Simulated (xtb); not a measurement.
# CH6O2Sn (SMILES [CH3][SnH]([OH])[OH]): GFN-FF

Aim: the energy change on altering one bond length of CH6O2Sn at GFN-FF, from 2 runs. 

The calculation is run with xtb 6.7.1.

13 further runs of the same task are left out: 13 set aside as unsound or not needed.

### Step 1. Starting point

The species is CH6O2Sn (10 atoms), meant as a singlet with charge 0. SMILES: `[CH3][SnH]([OH])[OH]`. Geometry: relaxed at PBE0-D4/def2-TZVP. This is one conformer, not always the lowest.

Bond lengths: C1–Sn2 2.120 Å, Sn2–O3 1.968 Å, Sn2–O4 1.967 Å, C1–H5 1.090 Å, C1–H6 1.090 Å, C1–H7 1.090 Å, Sn2–H8 1.704 Å, O3–H9 0.960 Å, O4–H10 0.960 Å. Some angles: C1–Sn2–O3 111.9°, C1–Sn2–O4 103.5°, O3–Sn2–O4 106.8°, C1–Sn2–H8 120.0°, O3–Sn2–H8 103.0°, O4–Sn2–H8 111.2°, Sn2–C1–H5 110.0°, Sn2–C1–H6 108.6°, Sn2–C1–H7 110.0°, Sn2–O3–H9 113.1°.

### Step 2. Energy and forces at GFN-FF

Contents of coord:

```
$coord angs
    -1.3643000     0.7975000    -0.0598000  C
     0.2127000    -0.6116000    -0.2076000  Sn
     0.8788000    -1.1540000     1.5625000  O
     1.6577000     0.4057000    -1.0721000  O
    -1.8399000     0.9288000    -1.0317000  H
    -0.9490000     1.7514000     0.2652000  H
    -2.1043000     0.4547000     0.6629000  H
    -0.0470000    -2.1017000    -0.9933000  H
     1.1826000    -0.4147000     2.0940000  H
     2.4558000    -0.1072000    -1.2170000  H
$end
```

The run is started by

```sh
$ xtb coord --gfnff --grad --chrg 0 --parallel 1 > out.txt 2> xtb.err
```

Log, shortened:

```text
* xtb version 6.7.1
[...]
         ::                     SUMMARY                     ::
         :::::::::::::::::::::::::::::::::::::::::::::::::::::
         :: total energy              -1.102739688034 Eh    ::
         :: gradient norm              0.033850401013 Eh/a0 ::
         ::.................................................::
         :: bond energy               -1.027492519271 Eh    ::
         :: angle energy               0.002134576746 Eh    ::
         :: torsion energy             0.000498523526 Eh    ::
         :: repulsion energy           0.073999186090 Eh    ::
         :: electrostat energy        -0.148249192006 Eh    ::
         :: dispersion energy         -0.003558069930 Eh    ::
         :: HB energy                 -0.000000002416 Eh    ::
         :: XB energy                  0.000000000000 Eh    ::
         :: bonded atm energy         -0.000072190773 Eh    ::
         :: external energy            0.000000000000 Eh    ::
         :: add. restraining           0.000000000000 Eh    ::
         :: total charge              -0.000000000000 e     ::
[...]
molecular dipole:
                 x           y           z       tot (Debye)
 q only:       -0.491       0.125      -0.145       1.340
           -------------------------------------------------
          | TOTAL ENERGY               -1.102739688034 Eh   |
          | GRADIENT NORM               0.033850401013 Eh/α |
           -------------------------------------------------
########################################################################
[WARNING] Runtime exception occurred
-1- gfnff_setup: Could not read topology file.
########################################################################
[...]
```

Standard error:

```text
normal termination of xtb
```

Wall time 0.03 s (1 thread of Intel Xeon Platinum 8259CL at 2.50GHz (Skylake/Cascade Lake), shared host).

### Step 3. The distorted shape, same level

Contents of start.xyz:

```xyz
10

C     -1.60086     1.00888    -0.03763
Sn     0.21270    -0.61160    -0.20760
O      0.87880    -1.15400     1.56250
O      1.65770     0.40570    -1.07210
H     -2.07646     1.14018    -1.00953
H     -1.18556     1.96278     0.28737
H     -2.34086     0.66608     0.68507
H     -0.04700    -2.10170    -0.99330
H      1.18260    -0.41470     2.09400
H      2.45580    -0.10720    -1.21700
```

The run is started by

```sh
$ xtb start.xyz --grad --gff > xtb.out
```

Log, shortened:

```text
* xtb version 6.7.1
[...]
         ::                     SUMMARY                     ::
         :::::::::::::::::::::::::::::::::::::::::::::::::::::
         :: total energy              -1.089066704228 Eh    ::
         :: gradient norm              0.065883640887 Eh/a0 ::
         ::.................................................::
         :: bond energy               -1.007605621768 Eh    ::
         :: angle energy               0.001725555289 Eh    ::
         :: torsion energy             0.000218785452 Eh    ::
         :: repulsion energy           0.068595168928 Eh    ::
         :: electrostat energy        -0.148480424543 Eh    ::
         :: dispersion energy         -0.003457613352 Eh    ::
         :: HB energy                 -0.000000002416 Eh    ::
         :: XB energy                  0.000000000000 Eh    ::
         :: bonded atm energy         -0.000062551819 Eh    ::
         :: external energy            0.000000000000 Eh    ::
         :: add. restraining           0.000000000000 Eh    ::
         :: total charge              -0.000000000000 e     ::
[...]
molecular dipole:
                 x           y           z       tot (Debye)
 q only:       -0.530       0.151      -0.144       1.447
           -------------------------------------------------
          | TOTAL ENERGY               -1.089066704228 Eh   |
          | GRADIENT NORM               0.065883640887 Eh/α |
           -------------------------------------------------
########################################################################
[WARNING] Runtime exception occurred
-1- gfnff_setup: Could not read topology file.
########################################################################
[...]
```

Standard error:

```text
normal termination of xtb
```

Wall time 0.044 s (1 thread of Intel Xeon Platinum 8259CL at 2.50GHz (Skylake/Cascade Lake), shared host).

### Step 4. Outcome

At GFN-FF:

```
                                                          quantity         value
                       first shape: steric energy (arbitrary zero)   -1.10274 Eh
                  first shape: dipole moment (from atomic charges)        1.34 D
                                    first shape: dispersion energy  -9.34 kJ/mol
                             first shape: largest force on an atom    0.905 eV/Å
                   distorted shape: steric energy (arbitrary zero)   -1.08907 Eh
              distorted shape: dipole moment (from atomic charges)        1.45 D
                                distorted shape: dispersion energy  -9.08 kJ/mol
                         distorted shape: largest force on an atom    2.106 eV/Å
energy change with the C1–Sn2 bond stretched from 2.120 to 2.438 Å      0.372 eV
```

With the C1–Sn2 bond stretched from 2.120 to 2.438 Å the energy rises by 0.37 eV (8.6 kcal/mol). The first shape isn't relaxed at this level, so the change isn't measured from a minimum. The largest force (first shape) is 0.90 eV/Å: the shape isn't a stationary point for this species at this level.
